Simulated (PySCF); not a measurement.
# C₂H₅AlBN: core binding energies at several levels of theory, part 2 of 4

PySCF 2.14.0. Atoms count from 0. Earlier steps stand in the parts before.

### 4 Core-electron binding energies: PBE0, X2C

The job: settings as JSON, then the geometry in Å.

```
{"job": {"kind": "xps", "xc": "PBE0"}, "charge": 0, "multiplicity": 1}
C      1.629052     0.085380    -0.133192
C      0.946047    -0.916603    -0.305180
B     -0.279427    -1.869559    -0.538558
N     -1.417821    -1.083892    -0.609983
Al    -0.817110     0.675384    -0.378618
H      2.305920     0.909977     0.021458
H     -0.180919    -3.067894    -0.629420
H     -2.330593    -1.499133    -0.755976
H     -1.012764     1.329469     1.057235
H     -0.680550     1.574970    -1.682198
```

With the program's defaults for keys left out, this is: delta-SCF UKS PBE0, pcX-2 on the ionised atom, pcseg-1 elsewhere, spin-free X2C.

Standard output:

```text
ground state, core basis on atom 0 (C), 130 functions
  cycle   1  E = -401.33462622  |g| = 4.25e-01
  cycle   2  E = -401.27926295  |g| = 6.41e-01
  cycle   3  E = -401.37524508  |g| = 1.27e-01
  cycle   4  E = -401.37888937  |g| = 4.80e-02
  cycle   5  E = -401.37935902  |g| = 2.04e-02
  cycle   6  E = -401.37946705  |g| = 2.88e-03
  cycle   7  E = -401.37946917  |g| = 5.39e-04
  cycle   8  E = -401.37946956  |g| = 9.44e-05
  E(ground) = -401.37932774 Eh
hole in C 1s of atom 0
  cycle   1  E = -390.10532244  |g| = 1.51e+00
  cycle   2  E = -387.68090881  |g| = 2.28e+00
  cycle   3  E = -390.39589997  |g| = 6.72e-01
  cycle   4  E = -390.54645207  |g| = 5.24e-01
  cycle   5  E = -390.67018778  |g| = 1.26e-01
  cycle   6  E = -390.67712892  |g| = 1.65e-02
  cycle   7  E = -390.67738144  |g| = 7.74e-03
  cycle   8  E = -390.67747305  |g| = 4.84e-03
  cycle   9  E = -390.67752076  |g| = 3.94e-03
  cycle  10  E = -390.67755689  |g| = 1.52e-03
  cycle  11  E = -390.67756277  |g| = 4.03e-04
  E(ion) = -390.67751550 Eh   <S^2> = 0.8019   hole on atom = 1.000   binding energy = 291.211 eV
ground state, core basis on atom 1 (C), 130 functions
  cycle   1  E = -401.37993137  |g| = 6.20e-02
  cycle   2  E = -401.37944569  |g| = 4.96e-02
  cycle   3  E = -401.37957358  |g| = 4.41e-02
  cycle   4  E = -401.38007331  |g| = 1.30e-03
  cycle   5  E = -401.38007313  |g| = 2.68e-04
  E(ground) = -401.37991240 Eh
hole in C 1s of atom 1
  cycle   1  E = -390.11926572  |g| = 1.51e+00
  cycle   2  E = -388.12810565  |g| = 2.27e+00
  cycle   3  E = -390.54687357  |g| = 4.36e-01
  cycle   4  E = -390.55630716  |g| = 4.82e-01
  cycle   5  E = -390.67268244  |g| = 1.46e-01
  cycle   6  E = -390.68311038  |g| = 2.32e-02
  cycle   7  E = -390.68342205  |g| = 1.78e-02
  cycle   8  E = -390.68364000  |g| = 6.11e-03
  cycle   9  E = -390.68374411  |g| = 3.81e-03
  cycle  10  E = -390.68382621  |g| = 1.47e-03
  cycle  11  E = -390.68383395  |g| = 5.42e-04
  cycle  12  E = -390.68383439  |g| = 2.21e-04
  E(ion) = -390.68375176 Eh   <S^2> = 0.8098   hole on atom = 1.000   binding energy = 291.057 eV
ground state, core basis on atom 2 (B), 130 functions
  cycle   1  E = -401.37006115  |g| = 4.82e-02
  cycle   2  E = -401.37002646  |g| = 2.32e-02
  cycle   3  E = -401.37001229  |g| = 2.44e-02
  cycle   4  E = -401.37015141  |g| = 7.02e-03
  cycle   5  E = -401.37016574  |g| = 2.85e-04
  E(ground) = -401.37014690 Eh
hole in B 1s of atom 2
  cycle   1  E = -393.75809149  |g| = 1.18e+00
  cycle   2  E = -392.23658888  |g| = 1.75e+00
  cycle   3  E = -393.97838023  |g| = 5.50e-01
  cycle   4  E = -394.10401240  |g| = 3.65e-01
  cycle   5  E = -394.17015054  |g| = 9.36e-02
  cycle   6  E = -394.17430910  |g| = 2.77e-02
  cycle   7  E = -394.17471022  |g| = 1.35e-02
  cycle   8  E = -394.17487472  |g| = 5.12e-03
  cycle   9  E = -394.17499315  |g| = 3.35e-03
  cycle  10  E = -394.17508063  |g| = 1.80e-03
  cycle  11  E = -394.17509541  |g| = 5.61e-04
  cycle  12  E = -394.17509562  |g| = 2.56e-04
  E(ion) = -394.17507681 Eh   <S^2> = 0.8147   hole on atom = 1.000   binding energy = 195.788 eV
ground state, core basis on atom 3 (N), 130 functions
  cycle   1  E = -401.38648611  |g| = 7.36e-02
  cycle   2  E = -401.38632563  |g| = 3.34e-02
  cycle   3  E = -401.38620447  |g| = 4.08e-02
  cycle   4  E = -401.38657107  |g| = 3.38e-03
  cycle   5  E = -401.38657295  |g| = 6.32e-04
  cycle   6  E = -401.38657384  |g| = 7.56e-05
  E(ground) = -401.38671751 Eh
hole in N 1s of atom 3
  cycle   1  E = -385.83483782  |g| = 1.88e+00
  cycle   2  E = -385.40941285  |g| = 1.93e+00
  cycle   3  E = -386.49853064  |g| = 3.48e-01
  cycle   4  E = -386.49065010  |g| = 3.33e-01
  cycle   5  E = -386.55040559  |g| = 4.74e-02
  cycle   6  E = -386.55145268  |g| = 1.15e-02
  cycle   7  E = -386.55153352  |g| = 2.31e-03
  cycle   8  E = -386.55153759  |g| = 8.35e-04
  cycle   9  E = -386.55153806  |g| = 3.10e-04
  E(ion) = -386.55159733 Eh   <S^2> = 0.7616   hole on atom = 1.000   binding energy = 403.684 eV
ground state, core basis on atom 4 (Al), 141 functions
  cycle   1  E = -401.41967511  |g| = 1.79e-01
  cycle   2  E = -401.41951325  |g| = 4.61e-02
  cycle   3  E = -401.41906472  |g| = 6.18e-02
  cycle   4  E = -401.41990872  |g| = 6.94e-03
  cycle   5  E = -401.41991780  |g| = 4.35e-04
  E(ground) = -401.41997373 Eh
hole in Al 1s of atom 4
  cycle   1  E = -342.89627300  |g| = 4.02e+00
  cycle   2  E = -343.37318014  |g| = 1.77e+00
  cycle   3  E = -343.81637382  |g| = 4.07e-01
  cycle   4  E = -343.89256038  |g| = 1.79e-01
  cycle   5  E = -343.91165333  |g| = 6.50e-02
  cycle   6  E = -343.91366417  |g| = 2.11e-02
  cycle   7  E = -343.91387071  |g| = 6.75e-03
  cycle   8  E = -343.91389250  |g| = 2.43e-03
  cycle   9  E = -343.91389544  |g| = 4.29e-04
  E(ion) = -343.91391881 Eh   <S^2> = 0.7519   hole on atom = 1.000   binding energy = 1564.819 eV
hole in Al 2p of atom 4
  cycle   1  E = -398.19619116  |g| = 1.07e+00
  cycle   2  E = -398.27551027  |g| = 7.66e-01
  cycle   3  E = -398.45792734  |g| = 1.42e-01
  cycle   4  E = -398.46941171  |g| = 5.94e-02
  cycle   5  E = -398.47086495  |g| = 3.61e-02
  cycle   6  E = -398.47150177  |g| = 7.55e-03
  cycle   7  E = -398.47153042  |g| = 2.07e-03
  cycle   8  E = -398.47153273  |g| = 9.20e-04
  cycle   9  E = -398.47153354  |g| = 1.53e-04
  E(ion) = -398.47154862 Eh   <S^2> = 0.7524   hole on atom = 1.003   binding energy = 80.231 eV
  2p3/2 = 79.962 eV   2p1/2 = 80.407 eV
```

Wall time 16 s (1 thread of AMD EPYC 9R45, shared host); peak memory 0.62 GiB.

The holes in one table. −ε is the ground-state orbital energy:

| hole | stands for | environment | ΔSCF (eV; 2p as the shell's mean) | −ε (eV) | ⟨S²⟩ |
| --- | --- | --- | --- | --- | --- |
| C1s on C0 | C0 | terminal alkyne carbon | 291.21 | 279.8 | 0.802 |
| C1s on C1 | C1 | alkyne carbon | 291.06 | 279.4 | 0.810 |
| B1s on B2 | B2 | boron bonded to C, N, H | 195.79 | 185.0 | 0.815 |
| N1s on N3 | N3 | nitrogen bonded to Al, B, H | 403.68 | 391.3 | 0.762 |
| Al1s on Al4 | Al4 | aluminium bonded to N, 2 H | 1564.82 | 1530.6 | 0.752 |
| Al2p on Al4 | Al4 | aluminium bonded to N, 2 H | 80.11 | 73.3 | 0.752 |

With the spin-orbit splitting: Al4 2p3/2 79.96, 2p1/2 80.41 eV. The table gives each 2p level as the mean over the whole 2p shell (two parts 2p3/2, one part 2p1/2), which differs a little from the single hole in the log.

### 5 Core holes by ΔSCF: PBE, X2C

The job, as its differences from that of step 4:

```diff
@@ -1,2 +1,2 @@
-{"job": {"kind": "xps", "xc": "PBE0"}, "charge": 0, "multiplicity": 1}
+{"job": {"kind": "xps", "xc": "PBE"}, "charge": 0, "multiplicity": 1}
 C      1.629052     0.085380    -0.133192
```

Level: delta-SCF UKS PBE, pcX-2 on the ionised atom, pcseg-1 elsewhere, spin-free X2C.

Standard output:

```text
ground state, core basis on atom 0 (C), 130 functions
  cycle   1  E = -401.26903628  |g| = 5.41e-01
  cycle   2  E = -401.02851249  |g| = 1.10e+00
  cycle   3  E = -401.31569290  |g| = 3.19e-01
  cycle   4  E = -401.34233158  |g| = 9.49e-02
  cycle   5  E = -401.34374118  |g| = 5.96e-02
  cycle   6  E = -401.34466341  |g| = 1.04e-02
  cycle   7  E = -401.34469886  |g| = 2.20e-03
  cycle   8  E = -401.34469902  |g| = 4.11e-04
  E(ground) = -401.34455217 Eh
hole in C 1s of atom 0
  cycle   1  E = -390.08747985  |g| = 1.52e+00
  cycle   2  E = -386.15514865  |g| = 2.73e+00
  cycle   3  E = -390.10199190  |g| = 9.51e-01
  cycle   4  E = -390.31427977  |g| = 8.51e-01
  cycle   5  E = -390.64192578  |g| = 1.99e-01
  cycle   6  E = -390.65947365  |g| = 5.57e-02
  cycle   7  E = -390.66094633  |g| = 3.18e-02
  cycle   8  E = -390.66130624  |g| = 1.64e-02
  cycle   9  E = -390.66146382  |g| = 1.35e-03
  cycle  10  E = -390.66146689  |g| = 7.79e-04
  cycle  11  E = -390.66146757  |g| = 3.79e-04
  E(ion) = -390.66143531 Eh   <S^2> = 0.7819   hole on atom = 1.000   binding energy = 290.702 eV
ground state, core basis on atom 1 (C), 130 functions
  cycle   1  E = -401.34486491  |g| = 7.71e-02
  cycle   2  E = -401.34293473  |g| = 9.06e-02
  cycle   3  E = -401.34323997  |g| = 8.31e-02
  cycle   4  E = -401.34506451  |g| = 6.10e-03
  cycle   5  E = -401.34507267  |g| = 2.25e-03
  cycle   6  E = -401.34507499  |g| = 4.59e-04
  E(ground) = -401.34490080 Eh
hole in C 1s of atom 1
  cycle   1  E = -390.10001769  |g| = 1.52e+00
  cycle   2  E = -385.74718024  |g| = 2.80e+00
  cycle   3  E = -390.20661798  |g| = 7.83e-01
  cycle   4  E = -389.83777635  |g| = 1.20e+00
  cycle   5  E = -390.64450206  |g| = 1.96e-01
  cycle   6  E = -390.65615546  |g| = 1.52e-01
  cycle   7  E = -390.66493118  |g| = 7.08e-02
  cycle   8  E = -390.66745505  |g| = 1.06e-02
  cycle   9  E = -390.66754454  |g| = 2.57e-03
  cycle  10  E = -390.66755341  |g| = 1.22e-03
  cycle  11  E = -390.66755685  |g| = 5.08e-04
  cycle  12  E = -390.66755722  |g| = 1.66e-04
  E(ion) = -390.66747966 Eh   <S^2> = 0.7845   hole on atom = 1.000   binding energy = 290.547 eV
ground state, core basis on atom 2 (B), 130 functions
  cycle   1  E = -401.33607477  |g| = 5.83e-02
  cycle   2  E = -401.33585265  |g| = 3.54e-02
  cycle   3  E = -401.33535976  |g| = 5.57e-02
  cycle   4  E = -401.33611514  |g| = 1.49e-02
  cycle   5  E = -401.33617860  |g| = 7.88e-04
  cycle   6  E = -401.33617808  |g| = 1.79e-04
  E(ground) = -401.33615536 Eh
hole in B 1s of atom 2
  cycle   1  E = -393.73723411  |g| = 1.18e+00
  cycle   2  E = -391.37707106  |g| = 2.13e+00
  cycle   3  E = -393.81298934  |g| = 7.40e-01
  cycle   4  E = -393.93133139  |g| = 6.39e-01
  cycle   5  E = -394.13224812  |g| = 1.95e-01
  cycle   6  E = -394.15545818  |g| = 9.16e-02
  cycle   7  E = -394.15946077  |g| = 3.78e-02
  cycle   8  E = -394.16029822  |g| = 6.32e-03
  cycle   9  E = -394.16034089  |g| = 2.87e-03
  cycle  10  E = -394.16034939  |g| = 1.24e-03
  cycle  11  E = -394.16035270  |g| = 5.42e-04
  cycle  12  E = -394.16035331  |g| = 1.23e-04
  E(ion) = -394.16033210 Eh   <S^2> = 0.7940   hole on atom = 1.000   binding energy = 195.264 eV
ground state, core basis on atom 3 (N), 130 functions
  cycle   1  E = -401.35191311  |g| = 9.27e-02
  cycle   2  E = -401.35100322  |g| = 6.77e-02
  cycle   3  E = -401.35006250  |g| = 9.16e-02
  cycle   4  E = -401.35200224  |g| = 1.64e-02
  cycle   5  E = -401.35206952  |g| = 2.63e-03
  cycle   6  E = -401.35207246  |g| = 3.31e-04
  E(ground) = -401.35228420 Eh
hole in N 1s of atom 3
  cycle   1  E = -385.80915369  |g| = 1.89e+00
  cycle   2  E = -384.67381148  |g| = 2.37e+00
  cycle   3  E = -386.31577148  |g| = 6.41e-01
  cycle   4  E = -386.18773444  |g| = 7.44e-01
  cycle   5  E = -386.51581691  |g| = 1.41e-01
  cycle   6  E = -386.52501537  |g| = 4.98e-02
  cycle   7  E = -386.52656796  |g| = 1.10e-02
  cycle   8  E = -386.52661682  |g| = 2.81e-03
  cycle   9  E = -386.52662116  |g| = 6.90e-04
  cycle  10  E = -386.52662160  |g| = 1.16e-04
  E(ion) = -386.52673819 Eh   <S^2> = 0.7596   hole on atom = 1.000   binding energy = 403.424 eV
ground state, core basis on atom 4 (Al), 141 functions
  cycle   1  E = -401.38543384  |g| = 2.29e-01
  cycle   2  E = -401.38476357  |g| = 7.20e-02
  cycle   3  E = -401.38145796  |g| = 1.35e-01
  cycle   4  E = -401.38566578  |g| = 2.03e-02
  cycle   5  E = -401.38575074  |g| = 4.03e-03
  cycle   6  E = -401.38575577  |g| = 1.55e-03
  cycle   7  E = -401.38575508  |g| = 1.99e-04
  E(ground) = -401.38583787 Eh
hole in Al 1s of atom 4
  cycle   1  E = -342.88729771  |g| = 4.04e+00
  cycle   2  E = -342.75482245  |g| = 2.26e+00
  cycle   3  E = -343.48634171  |g| = 7.76e-01
  cycle   4  E = -343.75395076  |g| = 4.97e-01
  cycle   5  E = -343.86904485  |g| = 2.97e-01
  cycle   6  E = -343.90873894  |g| = 1.03e-01
  cycle   7  E = -343.91261526  |g| = 6.14e-02
  cycle   8  E = -343.91440536  |g| = 1.75e-02
  cycle   9  E = -343.91457343  |g| = 2.13e-03
  cycle  10  E = -343.91457574  |g| = 5.75e-04
  cycle  11  E = -343.91457544  |g| = 1.30e-04
  E(ion) = -343.91462058 Eh   <S^2> = 0.7515   hole on atom = 1.000   binding energy = 1563.871 eV
hole in Al 2p of atom 4
  cycle   1  E = -398.16527968  |g| = 1.08e+00
  cycle   2  E = -397.96677968  |g| = 1.08e+00
  cycle   3  E = -398.37659231  |g| = 2.99e-01
  cycle   4  E = -398.42984210  |g| = 1.56e-01
  cycle   5  E = -398.43768810  |g| = 1.12e-01
  cycle   6  E = -398.44361418  |g| = 3.18e-02
  cycle   7  E = -398.44409869  |g| = 1.24e-02
  cycle   8  E = -398.44417339  |g| = 2.59e-03
  cycle   9  E = -398.44417698  |g| = 5.91e-04
  cycle  10  E = -398.44417732  |g| = 1.33e-04
  E(ion) = -398.44421034 Eh   <S^2> = 0.7518   hole on atom = 1.003   binding energy = 80.046 eV
  2p3/2 = 79.750 eV   2p1/2 = 80.212 eV
```

It took 9.4 s on 1 thread of AMD EPYC 9R45, shared host; peak memory 0.55 GiB.

Binding energies by hole, beside the orbital energy of the ground state; the difference holds orbital relaxation and, for a density functional, its self-interaction error:

| hole | stands for | environment | ΔSCF (eV; 2p as the shell's mean) | −ε (eV) | ⟨S²⟩ |
| --- | --- | --- | --- | --- | --- |
| C1s on C0 | C0 | terminal alkyne carbon | 290.70 | 270.4 | 0.782 |
| C1s on C1 | C1 | alkyne carbon | 290.55 | 270.1 | 0.784 |
| B1s on B2 | B2 | boron bonded to C, N, H | 195.26 | 177.4 | 0.794 |
| N1s on N3 | N3 | nitrogen bonded to Al, B, H | 403.42 | 380.5 | 0.760 |
| Al1s on Al4 | Al4 | aluminium bonded to N, 2 H | 1563.87 | 1509.3 | 0.751 |
| Al2p on Al4 | Al4 | aluminium bonded to N, 2 H | 79.90 | 68.5 | 0.752 |

With the spin-orbit splitting: Al4 2p3/2 79.75, 2p1/2 80.21 eV. The table gives each 2p level as the mean over the whole 2p shell (two parts 2p3/2, one part 2p1/2), which differs a little from the single hole in the log.

(Continued in part 3 of 4.)
